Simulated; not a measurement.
# Po²⁰⁺ in [Kr] 4d10 4f14 5s1 5p2 5f1: an all-electron calculation

One table from this session's results is given with a row withheld; the runs are named, their logs left out.

The numbers are computed with a radial shooting solver on a logarithmic mesh, Libxc functionals (scalar-relativistic Kohn-Sham, XLYP, spin-unpolarised, spherical densities, finite nucleus), except any that are marked as measured or tabulated.

## The system

* element: polonium (Z = 84)
* charge: +20
* electrons: 64
* configuration: [Kr] 4d10 4f14 5s1 5p2 5f1
* nuclear rms radius: 5.5628 fm

Outer shells as boxes (Hund's rule):

Po²⁰⁺
```
[Kr] core
4d [↑↓][↑↓][↑↓][↑↓][↑↓]
4f [↑↓][↑↓][↑↓][↑↓][↑↓][↑↓][↑↓]
5s [↑ ]
5p [↑ ][↑ ][  ]
5f [↑ ][  ][  ][  ][  ][  ][  ]
```

Set-up of the first run:

Settings of this run:

```text
Z 84
configuration [Kr] 4d10 4f14 5s1 5p2 5f1
relativity scalar-relativistic
functional xlyp
spin unpolarised
nucleus finite rms 5.5628 fm
c 137.035999084
```

Steps of the session up to this table: Self-consistent calculation.

One of the session's tables, all rows but one given; the rest of the session is left out.

It belongs to the step «Orbitals and density». Sizes of the orbitals, from the radial functions (bohr):

| level | <r> | outermost maximum (interpolated) | 90 % within | nodes |
| --- | --- | --- | --- | --- |
| 1s | 0.01554 | 0.00948 | 0.0285 | 0 |
| 2s | 0.06537 | 0.0552 | 0.102 | 1 |
| 2p | 0.05965 | 0.0462 | 0.0974 | 0 |
| 3s | 0.1686 | 0.156 | 0.247 | 2 |
| 3p | 0.1709 | 0.156 | 0.256 | 1 |
| 3d | 0.1549 | 0.127 | 0.240 | 0 |
| 4s | ? | ? | ? | ? |
| 4p | 0.3927 | 0.368 | 0.567 | 2 |
| 4d | 0.4090 | 0.373 | 0.606 | 1 |
| 4f | 0.4135 | 0.331 | 0.644 | 0 |
| 5s | 0.7460 | 0.722 | 1.04 | 4 |
| 5p | 0.8103 | 0.785 | 1.14 | 3 |
| 5f | 1.017 | 0.976 | 1.47 | 1 |

Estimate the missing values for 4s.

**Answer.** <r>: 0.3685; outermost maximum (interpolated): 0.349; 90 % within: 0.527; nodes: 3. In the column «<r>» it lies between 3p (0.1709) and 4p (0.3927).

Time and hardware: the run behind this took 0.16 s of wall time on one thread (processor not recorded).
